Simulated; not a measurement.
# Hf3TiO8: from a guess to a relaxed structure, part 3 of 3

Aim: relax a trial structure of Hf3TiO8 and see where it ends.

DFT PBE, scalar-relativistic, plane waves, PAW. Earlier steps stand in the parts before.

## (4) Full relaxation

The end of the coarse run is made exact in the group found at a tolerance of 0.06 Å and reduced to its primitive cell. The moments had died out, so spin is switched off.

The input, input.yaml:

```yaml
crystal:
  lattice:
    - [3.5627578415, 0.0, 0.0]
    - [0.0, 3.5627578415, 0.0]
    - [0.0, 0.0, 10.0763391472]
  atoms:
    - { symbol: Hf, position: [0.0, 0.0, 0.0] }
    - { symbol: Hf, position: [0.5, 0.5, 0.2542888394] }
    - { symbol: Hf, position: [0.5, 0.5, 0.7457111606] }
    - { symbol: Ti, position: [0.0, 0.0, 0.5] }
    - { symbol: O, position: [0.5, 0.0, 0.1269893903] }
    - { symbol: O, position: [0.0, 0.5, 0.380645781] }
    - { symbol: O, position: [0.5, 0.0, 0.619354219] }
    - { symbol: O, position: [0.0, 0.5, 0.8730106097] }
    - { symbol: O, position: [0.5, 0.0, 0.380645781] }
    - { symbol: O, position: [0.0, 0.5, 0.619354219] }
    - { symbol: O, position: [0.5, 0.0, 0.8730106097] }
    - { symbol: O, position: [0.0, 0.5, 0.1269893903] }
basis:
  ecutwfc: 420
kpoints:
  mp_grid: { grid: [8, 8, 4] }
hamiltonian:
  xc: pbe
scf:
  occupations: { method: gaussian, width: 0.02 }
output:
  forces: true
  stress: true
  eigenvalues: true
relax:
  adjacent_minimum: "off"
  f_tol: 0.01
  max_steps: 80
  cell: { stress_tol: 0.05 }
```

On the command line:

```bash
$ dft run input.yaml --threads 1 --pin off --max-ram 2560MiB --backend cpu --events-out ev --progress --plain --runs-dir out
```

The log of the run:

```text
Warning: RAYON_NUM_THREADS=1 ignored (pool sized by the plan → 1); use --threads N
Engine: dft, x86_64-unknown-linux-gnu
Pseudopotentials: kind: paw
Pseudopotential: Hf, paw, valence charge 26, recommended cutoff 420 eV (normal), Hf.paw
Pseudopotential: Ti, paw, valence charge 12, recommended cutoff 420 eV (normal), Ti.paw
Pseudopotential: O, paw, valence charge 6, recommended cutoff 420 eV (normal), O.paw
Functional definition: PBE
  parameter kappa = 0.804
  parameter beta = 0.06672455060314922
  exchange = pbe_x(kappa = kappa, mu = beta*pi^2/3)
  correlation = pbe_c(beta = beta)
Crystal: 12 atoms, lattice volume = 127.901 Å³
Basis set: ecut = 420 eV, 2509 PW (Γ), exchange–correlation on 48×48×144 points (8 copies of the dense FFT grid, shifted against one another)
Bands: 83, of which v1, the nominal top of the filled ones, is band 69 counted from 1 (68 counted from 0)
Symmetry: 16 space group operations
Space group: P4/mmm (ITA 123), of the structure as read, at distance tolerance 5.0e-5 Å
k-points: 45 of 256
Non-local potential: Hf, projectors of the file, l = 0: 3, l = 1: 2, l = 2: 2, l = 3: 3
Non-local potential: Ti, projectors of the file, l = 0: 3, l = 1: 2, l = 2: 3, l = 3: 1
Non-local potential: O, projectors of the file, l = 0: 2, l = 1: 2, l = 2: 1
PAW form: soft (Blöchl's): semilocal exchange-correlation on the pseudo side does not see the compensation charge
PAW one-centre angular grid: Hf, 590 points (default); XC on 64 Gauss nodes
PAW one-centre angular grid: Ti, 590 points (default); XC on 64 Gauss nodes
PAW one-centre angular grid: O, 110 points (default); XC on 64 Gauss nodes
Initial density: superposition of atomic densities (neutral atoms: chi_scale 0, normalization atom), corrected by the library's trained network
Initial wavefunctions: pseudopotential atomic-orbital guess
Functional: x = pbe(κ = 0.804, μ = 0.2195149727645171), c = pbe(β = 0.06672455060314922)
SCF iter   1: F=—  HF=-54221.770109 eV  |F-HF|=—  |Δ(HF+E_count)|=         —  Δρ=3.70e-3  dr2=2.35e-2  ethr=1.77e-3  ⟨swp⟩=5.1  Hψ=11438  notcnv=0  defer=129
preconditioner: auto → Resta (q_TF=auto, 2.763 Å⁻¹)  ε∞=5.8  [insulator: Δε(μ)=1.409 eV  Ē_g=17.041 eV  σ=0.020 eV  W_gap=1.00  n_scr=48 (ndim 8)  ℏωp=37.4 eV  f_vac=0.055  D(μ)=0.00/eV (n_scr^D=0)  ε∞_Penn≈5.8]
SCF iter   2: F=—  HF=-54221.768011 eV  |F-HF|=—  |Δ(HF+E_count)|=   2.10e-3  Δρ=2.00e-3  dr2=6.17e-3  ethr=1.70e-5  ⟨swp⟩=2.0  Hψ=6824  notcnv=0  defer=382
SCF iter   3: F=—  HF=-54221.768205 eV  |F-HF|=—  |Δ(HF+E_count)|=   1.93e-4  Δρ=1.22e-3  dr2=2.67e-3  ethr=4.47e-6  ⟨swp⟩=2.0  Hψ=4819  notcnv=0  defer=382
SCF iter   4: F=—  HF=-54221.767997 eV  |F-HF|=—  |Δ(HF+E_count)|=   2.08e-4  Δρ=5.35e-4  dr2=5.17e-4  ethr=1.94e-6  ⟨swp⟩=2.0  Hψ=6482  notcnv=0  defer=382
SCF iter   5: F=—  HF=-54221.767974 eV  |F-HF|=—  |Δ(HF+E_count)|=   2.30e-5  Δρ=2.32e-4  dr2=9.88e-5  ethr=3.74e-7  ⟨swp⟩=2.0  Hψ=4303  notcnv=0  defer=382
SCF iter   6: F=—  HF=-54221.767835 eV  |F-HF|=—  |Δ(HF+E_count)|=   1.39e-4  Δρ=7.59e-5  dr2=9.80e-6  ethr=7.16e-8  ⟨swp⟩=2.0  Hψ=5793  notcnv=0  defer=382
SCF iter   7: F=—  HF=-54221.767838 eV  |F-HF|=—  |Δ(HF+E_count)|=   2.76e-6  Δρ=3.95e-5  dr2=2.18e-6  ethr=7.10e-9  ⟨swp⟩=2.0  Hψ=6287  notcnv=0  defer=382
SCF iter   8: F=—  HF=-54221.767840 eV  |F-HF|=—  |Δ(HF+E_count)|=   2.22e-6  Δρ=1.59e-5  dr2=4.70e-7  ethr=1.58e-9  ⟨swp⟩=2.0  Hψ=6348  notcnv=0  defer=382
SCF iter   9: F=-54221.767841 eV  HF=-54221.767841 eV  |F-HF|=2.17e-8  |Δ(HF+E_count)|=   4.71e-7  Δρ=5.43e-6  dr2=3.21e-8  ethr=7.25e-11  ⟨swp⟩=8.9  Hψ=17611  notcnv=0
SCF 1 converged in 9 iterations: F = -54221.767841 eV  dr2 = 3.21e-8
relax step   1: F+E_penalty+E_count = -54221.76784056 eV  Δ(F+E_penalty+E_count) = +0.000e0 eV  max|allowed force component| = 1.163e-3 eV/Å  Δτ_max = 0.0000 Å  P = -0.016 GPa  Ω = 127.901 Å³  (9 SCF iters, dr2 threshold 1.00e-7 eV, accepted)
Initial density: handed on by an earlier stage of this run
Initial wavefunctions: pseudopotential atomic-orbital guess (no wavefunctions were taken with the density)
iter 1 solved again at ethr=2.26e-8 eV; its pass at ethr=3.10e-3 eV (dr2=3.12e-5 eV) is discarded
SCF iter   1: F=—  HF=-54221.767995 eV  |F-HF|=—  |Δ(HF+E_count)|=         —  Δρ=7.17e-6  dr2=4.28e-8  ethr=2.26e-8  ⟨swp⟩=4.0  Hψ=23633  notcnv=0
preconditioner: auto → Resta (q_TF=auto, 2.763 Å⁻¹)  ε∞=5.8  [insulator: Δε(μ)=1.399 eV  Ē_g=17.038 eV  σ=0.020 eV  W_gap=1.00  n_scr=48 (ndim 8)  ℏωp=37.4 eV  f_vac=0.059  D(μ)=0.00/eV (n_scr^D=0)  ε∞_Penn≈5.8]
SCF iter   2: F=—  HF=-54221.767841 eV  |F-HF|=—  |Δ(HF+E_count)|=   1.55e-4  Δρ=3.28e-6  dr2=2.00e-8  ethr=3.10e-11  ⟨swp⟩=3.0  Hψ=8580  notcnv=0
SCF iter   3: F=—  HF=-54221.767841 eV  |F-HF|=—  |Δ(HF+E_count)|=   1.07e-8  Δρ=2.11e-6  dr2=7.87e-9  ethr=1.45e-11  ⟨swp⟩=2.0  Hψ=4780  notcnv=0
SCF iter   4: F=—  HF=-54221.767841 eV  |F-HF|=—  |Δ(HF+E_count)|=   8.96e-9  Δρ=2.18e-6  dr2=6.45e-9  ethr=5.70e-12  ⟨swp⟩=2.0  Hψ=6661  notcnv=0
SCF iter   5: F=—  HF=-54221.767841 eV  |F-HF|=—  |Δ(HF+E_count)|=  6.18e-10  Δρ=7.64e-7  dr2=8.47e-10  ethr=4.68e-12  ⟨swp⟩=2.0  Hψ=6423  notcnv=0
SCF iter   6: F=—  HF=-54221.767841 eV  |F-HF|=—  |Δ(HF+E_count)|=  1.96e-10  Δρ=3.03e-7  dr2=1.48e-10  ethr=1.00e-12  ⟨swp⟩=1.7  Hψ=3878  notcnv=0
SCF iter   7: F=-54221.767841 eV  HF=-54221.767841 eV  |F-HF|=2.18e-11  |Δ(HF+E_count)|=  1.46e-10  Δρ=8.28e-8  dr2=1.03e-11  ethr=1.00e-12  ⟨swp⟩=4.3  Hψ=13174  notcnv=0
SCF 2 converged in 7 iterations: F = -54221.767841 eV  dr2 = 1.03e-11
relax step   2: F+E_penalty+E_count = -54221.76784058 eV  Δ(F+E_penalty+E_count) = -1.396e-8 eV  max|allowed force component| = 1.178e-3 eV/Å  Δτ_max = 0.0000 Å  P = -0.016 GPa  Ω = 127.901 Å³  stress off target by 2.26e-2 GPa  SCF on the basis re-selected at this cell (its energy is not comparable with the rows above)  (7 SCF iters)
basis re-selected at this cell: Δ(F+E_penalty+E_count) = -1.396e-8 eV, ΔP = -0.000 GPa vs the last step (what re-selecting the basis moved, of the pressure what is left beyond the Pulay correction that the steps carried, after the strain that the cell walked since its last selection, with what the two solves' SCF thresholds leave and, on support functions, any second-order correction that the steps lacked; it is no measure of the basis error at this ecutwfc). This SCF's stress stands 2.26e-2 GPa from its target on what of the cell is left free (relax.cell.stress_tol is 5.00e-2 GPa) and its largest allowed force component is 1.18e-3 eV/Å (relax.f_tol is 1.00e-2 eV/Å): within both
SCF converged after 7 iterations
Free energy (F): -54221.767841 eV
Harris-Foulkes:  -54221.767841 eV  (|F-HF|=2.18e-11)
Internal energy: -54221.767841 eV  (E = F + TS)
E sigma→0 (E₀):  -54221.767841 eV
Fermi energy:    15.515399 eV
--- Per-component energies (eV) ---
  E_band       = -58.342884
  E_kinetic    = 2935.224009
  E_local      = -19842.939865  (includes V_loc(G=0)·N_el)
  E_nonlocal   = -3343.085871
  E_hartree    = 9020.040359
  E_xc         = -1589.551363
  E_vxc        = -1676.430395  (∫ρ·V_xc dr)
  E_paw        = -23088.225195  (= ΣΔE_a)
  E_vpaw       = 3828.788820  (= ΣTr[D̂ρ^β])
  E_aug_tail   = 0.019766  (compensation charges beyond the density's cutoff)
  E_ewald      = -18313.249680
  E_smearing   = -0.000000  (= −TS)
  E_closure    = -0.000000  (closes the sum)
  Σ components = -54221.767841   (vs F -54221.767841, Δ=0.00e0)
--- Forces (eV/Å), atoms counted from 1 ---
  atom   1  Hf     0.00000000     0.00000000     0.00000000
  atom   2  Hf     0.00000000     0.00000000     0.00117750
  atom   3  Hf     0.00000000     0.00000000    -0.00117750
  atom   4  Ti    -0.00000000     0.00000000     0.00000000
  atom   5  O      0.00000000     0.00000000    -0.00014581
  atom   6  O      0.00000000     0.00000000     0.00030777
  atom   7  O      0.00000000     0.00000000    -0.00030777
  atom   8  O     -0.00000000     0.00000000     0.00014581
  atom   9  O      0.00000000     0.00000000     0.00030777
  atom  10  O      0.00000000     0.00000000    -0.00030777
  atom  11  O      0.00000000     0.00000000     0.00014581
  atom  12  O     -0.00000000     0.00000000    -0.00014581
  max |Σ_I F_I| component: 6.25e-17 eV/Å
--- Stress (GPa, compression-positive) ---
       -0.012835       0.000000       0.000000
        0.000000      -0.012835       0.000000
        0.000000       0.000000      -0.022616
  P = ⅓ Tr σ = -0.0161 GPa (-0.161 kbar)
--- Band table (eV; the first three rows and the last of 45) ---
  k-point 0: bands = ["-46.2977", "-46.2700", "-46.2685", "-42.9666", "-19.1650", "-19.0680", "-19.0680", "-15.2338", "-15.0581", "-14.9442", "-14.9442", "-14.8943", "-14.8903", "-14.8903", "-14.8558", "-14.8558", "-4.0588", "-3.1770", "-3.0642", "-2.2628", "-2.0225", "-1.7531", "-1.7217", "-1.0831", "3.8167", "3.8167", "3.8241", "3.8451", "3.8451", "3.8461", "3.8461", "3.8546", "3.8546", "3.8564", "3.8604", "3.8712", "3.8817", "3.8817", "3.8858", "3.8876", "3.8876", "3.8891", "3.8950", "3.9494", "4.0574", "8.2639", "9.3881", "9.3917", "9.3917", "9.9229", "9.9229", "10.1208", "10.1208", "10.6834", "10.6964", "11.1287", "11.1287", "11.6410", "11.7432", "13.1388", "13.1388", "13.9483", "13.9483", "14.0616", "14.0616", "14.1524", "14.1524", "14.1585", "14.8159", "16.2214", "16.4670", "18.5162", "18.5831", "18.8722", "18.9157", "18.9354", "18.9354", "19.2689", "19.3972", "20.0035", "20.7959", "22.1223", "22.8903"]
  k-point 1: bands = ["-46.2977", "-46.2700", "-46.2685", "-42.9666", "-19.1650", "-19.0680", "-19.0680", "-15.2353", "-15.0545", "-14.9442", "-14.9442", "-14.8964", "-14.8902", "-14.8902", "-14.8559", "-14.8559", "-3.9921", "-3.4941", "-2.7261", "-2.2256", "-2.1119", "-1.9477", "-1.5169", "-1.1309", "3.8167", "3.8167", "3.8237", "3.8452", "3.8452", "3.8460", "3.8460", "3.8546", "3.8546", "3.8564", "3.8639", "3.8688", "3.8818", "3.8818", "3.8859", "3.8875", "3.8875", "3.8891", "3.8907", "3.9586", "4.0489", "8.4396", "9.4190", "9.4190", "9.5567", "9.7253", "9.7644", "9.7644", "10.3424", "10.3424", "10.7774", "11.0042", "11.0042", "11.7672", "12.6954", "13.2624", "13.2624", "13.7705", "13.8033", "13.8033", "14.0965", "14.0965", "14.1728", "14.1728", "14.4991", "16.2216", "16.5085", "18.5883", "18.6823", "18.8802", "18.9016", "18.9355", "18.9355", "19.1906", "19.4258", "19.9883", "20.9898", "22.1603", "22.3491"]
  k-point 2: bands = ["-46.2977", "-46.2700", "-46.2684", "-42.9666", "-19.1650", "-19.0680", "-19.0680", "-15.2368", "-15.0510", "-14.9442", "-14.9442", "-14.8985", "-14.8901", "-14.8901", "-14.8559", "-14.8559", "-3.8290", "-3.7612", "-2.4243", "-2.3115", "-2.1270", "-2.1066", "-1.3726", "-1.2156", "3.8167", "3.8167", "3.8234", "3.8454", "3.8454", "3.8458", "3.8458", "3.8546", "3.8546", "3.8564", "3.8667", "3.8689", "3.8818", "3.8818", "3.8850", "3.8859", "3.8875", "3.8875", "3.8891", "3.9693", "4.0386", "8.8811", "9.0172", "9.4616", "9.4616", "9.6550", "9.6550", "10.0072", "10.0735", "10.5894", "10.5894", "10.7914", "10.7914", "12.7563", "12.9603", "13.5241", "13.5241", "13.5398", "13.5445", "13.5445", "13.8496", "14.1091", "14.1091", "14.1891", "14.1891", "16.2217", "16.5424", "18.6562", "18.7934", "18.8886", "18.9281", "18.9356", "18.9356", "19.0565", "19.4546", "19.9718", "21.3249", "21.8671", "22.2019"]
  k-point 44: bands = ["-46.2860", "-46.2597", "-46.2597", "-42.9592", "-19.1441", "-19.1441", "-19.1328", "-15.2661", "-15.2661", "-15.1381", "-15.1381", "-15.0276", "-15.0276", "-14.9628", "-14.9307", "-14.9303", "-2.3945", "-2.3945", "-2.1574", "-2.1574", "-2.1369", "-2.1369", "-1.9107", "-1.9107", "3.8343", "3.8357", "3.8364", "3.8364", "3.8389", "3.8553", "3.8553", "3.8606", "3.8619", "3.8620", "3.8634", "3.8639", "3.8639", "3.8689", "3.8699", "3.8703", "3.8703", "3.8918", "3.8918", "3.9008", "3.9008", "8.4891", "8.5614", "8.7023", "8.7031", "10.3033", "10.6596", "10.6698", "10.7948", "11.2602", "11.2602", "11.5351", "11.5351", "12.6555", "12.6555", "12.9009", "13.0027", "13.0027", "13.2887", "13.3045", "13.3132", "14.6771", "14.6785", "14.7051", "14.7360", "16.4328", "16.9043", "17.7089", "17.7089", "18.7688", "18.8979", "18.9312", "19.1666", "19.9059", "20.1839", "20.2147", "21.5668", "21.5668", "22.1141"]
--- Relaxed structure (1 steps of the walk, 1 accepted, 1 SCFs on fresh bases) ---
  F+E_penalty+E_count = -54221.76784058 eV   max|allowed force component| = 1.178e-3 eV/Å   (the final SCF, on the basis selected at the relaxed cell)
  cell:  # Å, volume = 127.9014 Å³
    - [3.5627578415, 0.0, 0.0]
    - [0.0, 3.5627578415, 0.0]
    - [0.0, 0.0, 10.0763391472]
  atoms:
    - { symbol: Hf, position: [0.0, 0.0, 0.0] }
    - { symbol: Hf, position: [0.5, 0.5, 0.25428883939999997] }
    - { symbol: Hf, position: [0.5, 0.5, 0.7457111605999999] }
    - { symbol: Ti, position: [0.0, 0.0, 0.4999999999999999] }
    - { symbol: O, position: [0.5, 0.0, 0.12698939029999998] }
    - { symbol: O, position: [0.0, 0.5, 0.38064578099999996] }
    - { symbol: O, position: [0.5, 0.0, 0.6193542189999999] }
    - { symbol: O, position: [0.0, 0.5, 0.8730106096999999] }
    - { symbol: O, position: [0.5, 0.0, 0.38064578099999996] }
    - { symbol: O, position: [0.0, 0.5, 0.6193542189999999] }
    - { symbol: O, position: [0.5, 0.0, 0.8730106096999999] }
    - { symbol: O, position: [0.0, 0.5, 0.12698939029999998] }
```

Wall time 2.1 min (1 thread of Intel Xeon at 2.50GHz (Skylake/Cascade Lake), shared host); peak memory 0.67 GiB.

Step by step:

```csv
step,energy from step 1 (eV/cell),largest force component (eV/Å),pressure (GPa),volume (Å³)
1,0.0000,0.0012,-0.02,127.90
2,0.0000,0.0012,-0.02,127.90
```

Step 1 is the start. Step 2 repeats the geometry before it on a plane-wave basis chosen anew for that cell, so its energy need not be comparable with the rows above.

|  | before | after | change |
| --- | --- | --- | --- |
| a (Å) | 3.563 | 3.563 | 0.0 % |
| b (Å) | 3.563 | 3.563 | 0.0 % |
| c (Å) | 10.076 | 10.076 | 0.0 % |
| volume (Å³/atom) | 10.66 | 10.66 | 0.0 % |
| shortest distance (Å) | 2.149 | 2.149 | 0.0 % |
| space group (0.01 Å) | P4/mmm | P4/mmm | same |

The run keeps the 16 symmetry operations of the start, so it could not have lowered the symmetry.

## (5) What came out

This closing draws on all 3 parts. Changes of volume or cell count from the first structure of part 1.

| quantity | value |
| --- | --- |
| symmetry at the end (tolerance 0.02 Å) | space group P4/mmm (No. 123) |
| conventional cell | a = 3.563 Å, b = 3.563 Å, c = 10.076 Å, α = 90.00°, β = 90.00°, γ = 90.00° |
| volume | 10.66 Å³/atom |
| energy over the elements (uncorrected; H, N, O, F and Cl as molecules) | -3.19 eV/atom |
| gap on the mesh | 1.40 eV |

What this shows: The space group P4/mmm (No. 123) is kept, and the volume per atom shrinks by 12.2 % from the first guess. It lies below the elements, which doesn't yet make it stable: competing phases were not computed in this session. No finished test with a distortion of lower symmetry is shown, so the end may be a saddle point. These runs have no spin-orbit coupling; with Hf it would split and shift bands. Other magnetic orders were not searched.
